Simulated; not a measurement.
# CH6BGeN: energies of removing a hydrogen, by script

The task is energies of removing a hydrogen, for CH6BGeN.

All numbers are computed with an electronic-structure code through its Python package. Level of theory: CAM-B3LYP/cc-pVDZ.

## (1) Starting point

Bond lengths: B1–C2 1.495 Å, C2–N3 1.289 Å, N3–Ge4 1.926 Å, B1–H5 1.198 Å, B1–H6 1.218 Å, C2–H7 1.117 Å, Ge4–H8 1.559 Å, Ge4–H9 1.570 Å, Ge4–H10 1.478 Å. Angles: B1–C2–N3 118.9°, B1–C2–H7 119.1°, N3–C2–H7 122.1°, C2–B1–H5 123.1°, C2–B1–H6 123.2°, H5–B1–H6 113.7°, C2–N3–Ge4 117.5°, N3–Ge4–H8 105.8°, N3–Ge4–H9 107.5°, N3–Ge4–H10 110.1°, H8–Ge4–H9 109.7°, H8–Ge4–H10 110.4°, H9–Ge4–H10 113.0°.

The script holds or builds the structure itself.

## (2) The script

bde_ch6bgen.py reads:

```python
import dft as az

BASIS = "cc-pVDZ"
XC = "cam_b3lyp"


def energy_of(molecule, charge=0, unpaired=0):
    calc = molecule.calculation().basis(gaussian=BASIS).functional(XC)
    if charge:
        calc = calc.charge(charge)
    if unpaired:
        calc = calc.spin("collinear", total=unpaired)
    return calc.run(threads=1).report["free_energy_ev"]

GEOMETRY = """
B    -1.33660    1.75700    0.31460
C    -0.22370    0.76240    0.23190
N    -0.46030   -0.39490   -0.28500
Ge    1.00320   -1.64430   -0.37610
H    -1.19280    2.86430    0.74880
H    -2.45850    1.53910   -0.10720
H     0.78560    1.04420    0.61800
H     0.42150   -2.93420   -1.02990
H     1.45180   -1.95280    1.09610
H     2.09270   -1.09180   -1.20820
"""

def without(molecule, index):
    rest = az.Crystal.molecule()
    for i, site in enumerate(molecule.cartesian_sites):
        if i != index:
            rest = rest.atom(site.symbol, site.position_ang)
    return rest


def main() -> None:
    geometry = az.Crystal.molecule()
    for line in GEOMETRY.strip().splitlines():
        symbol, *xyz = line.split()
        geometry = geometry.atom(symbol, [float(v) for v in xyz])

    whole = energy_of(geometry, 0)
    hydrogen = energy_of(az.Crystal.molecule().atom("H", (0, 0, 0)), 0, 1)
    print(f"E(molecule) = {whole:.5f} eV, E(H) = {hydrogen:.5f} eV")
    for index in [5, 6, 9]:
        radical = energy_of(without(geometry, index), 0, 1)
        print(f"H{index}: homolysis {23.060548 * (radical + hydrogen - whole):.1f} kcal/mol")
        anion = energy_of(without(geometry, index), -1)
        print(f"H{index}: loss of a proton {23.060548 * (anion - whole):.1f} kcal/mol")


if __name__ == "__main__":
    main()
```

## (3) What the engine is handed

The engine receives this input (first run):

```yaml
crystal:
  periodic: [false, false, false]
  atoms:
    - { symbol: B, position_ang: [-1.3366, 1.757, 0.3146] }
    - { symbol: C, position_ang: [-0.2237, 0.7624, 0.2319] }
    - { symbol: "N", position_ang: [-0.4603, -0.3949, -0.285] }
    - { symbol: Ge, position_ang: [1.0032, -1.6443, -0.3761] }
    - { symbol: H, position_ang: [-1.1928, 2.8643, 0.7488] }
    - { symbol: H, position_ang: [-2.4585, 1.5391, -0.1072] }
    - { symbol: H, position_ang: [0.7856, 1.0442, 0.618] }
    - { symbol: H, position_ang: [0.4215, -2.9342, -1.0299] }
    - { symbol: H, position_ang: [1.4518, -1.9528, 1.0961] }
    - { symbol: H, position_ang: [2.0927, -1.0918, -1.2082] }
basis:
  gaussian:
    orbitals: cc-pVDZ
hamiltonian:
  xc: cam_b3lyp
```

## (4) Launch

On the command line:

```console
$ python bde_ch6bgen.py
```

The log of the run:

```text
E(molecule) = -59817.83148 eV, E(H) = -13.54839 eV
H5: homolysis 109.1 kcal/mol
H5: loss of a proton 429.3 kcal/mol
H6: homolysis 95.1 kcal/mol
H6: loss of a proton 408.5 kcal/mol
H9: homolysis 84.4 kcal/mol
H9: loss of a proton 360.1 kcal/mol
```

Run time: 59 s. Hardware: 1 thread of Arm Neoverse V1, shared host; peak memory 0.37 GiB.

## (5) Inputs of later runs

The engine's inputs for some of the other runs:

Run 6, against run 1:

```diff
@@ -10 +9,0 @@
-    - { symbol: H, position_ang: [0.7856, 1.0442, 0.618] }
@@ -18,0 +18 @@
+total_charge: -1.0
```

Run 7, against run 1:

```diff
@@ -13 +12,0 @@
-    - { symbol: H, position_ang: [2.0927, -1.0918, -1.2082] }
@@ -18,0 +18,3 @@
+magnetization:
+  spin_polarized: true
+  initial_magnetization: 1.0
```

Run 8, against run 1:

```diff
@@ -13 +12,0 @@
-    - { symbol: H, position_ang: [2.0927, -1.0918, -1.2082] }
@@ -18,0 +18 @@
+total_charge: -1.0
```

## (6) What the script built

Run 8 starts from these 9 atoms:

```xyz
9

B    -1.337    1.757    0.315
C    -0.224    0.762    0.232
N    -0.460   -0.395   -0.285
Ge    1.003   -1.644   -0.376
H    -1.193    2.864    0.749
H    -2.458    1.539   -0.107
H     0.786    1.044    0.618
H     0.421   -2.934   -1.030
H     1.452   -1.953    1.096
```

Lines on the test bed's own set-up are left out of the output.

## (7) The runs side by side

From the records of these 8 runs:

| run | system | unpaired or total moment | energy (eV) | <S²> | SCF cycles | CPU time (s) |
| --- | --- | --- | --- | --- | --- | --- |
| 1 | CH6BGeN | not set | -59817.8315 | 0.00 | 16 | 4.1 |
| 2 | H | 1 | -13.5484 | 0.75 | 8 | 0.09 |
| 3 | CH5BGeN | 1 | -59799.5502 | 0.75 | 31 | 12 |
| 4 | CH5BGeN, charge -1 | not set | -59799.2164 | 0.00 | 30 | 7.2 |
| 5 | CH5BGeN | 1 | -59800.1586 | 0.75 | 39 | 12 |
| 6 | CH5BGeN, charge -1 | not set | -59800.1181 | 0.00 | 35 | 10 |
| 7 | CH5BGeN | 1 | -59800.6230 | 0.76 | 33 | 9.4 |
| 8 | CH5BGeN, charge -1 | not set | -59802.2167 | 0.00 | 20 | 4.2 |

Totals carry meaning only in balanced differences at one level of theory.

## (8) Summary of results

```
                                              quantity                               value
weakest bond to hydrogen among those tried (homolysis)  H9 (counted from 0), 84.4 kcal/mol
            easiest loss of a proton among those tried                  H9, 360.1 kcal/mol
                                         runs compared                                   8
```

Atoms are numbered as in the script, from 0. The fragments aren't relaxed and zero-point energy is left out, so these aren't bond dissociation enthalpies. Losing a bare proton in the gas phase costs far more than homolysis, as charges must be parted. All 8 runs converged, in 8 to 39 cycles. Notes:
- The geometry is a force-field or estimated start, not a minimum of this method, and the basis set is short of its limit. All parts are taken at fixed geometry, without zero-point energy.
- Anions want diffuse functions, which this basis lacks.
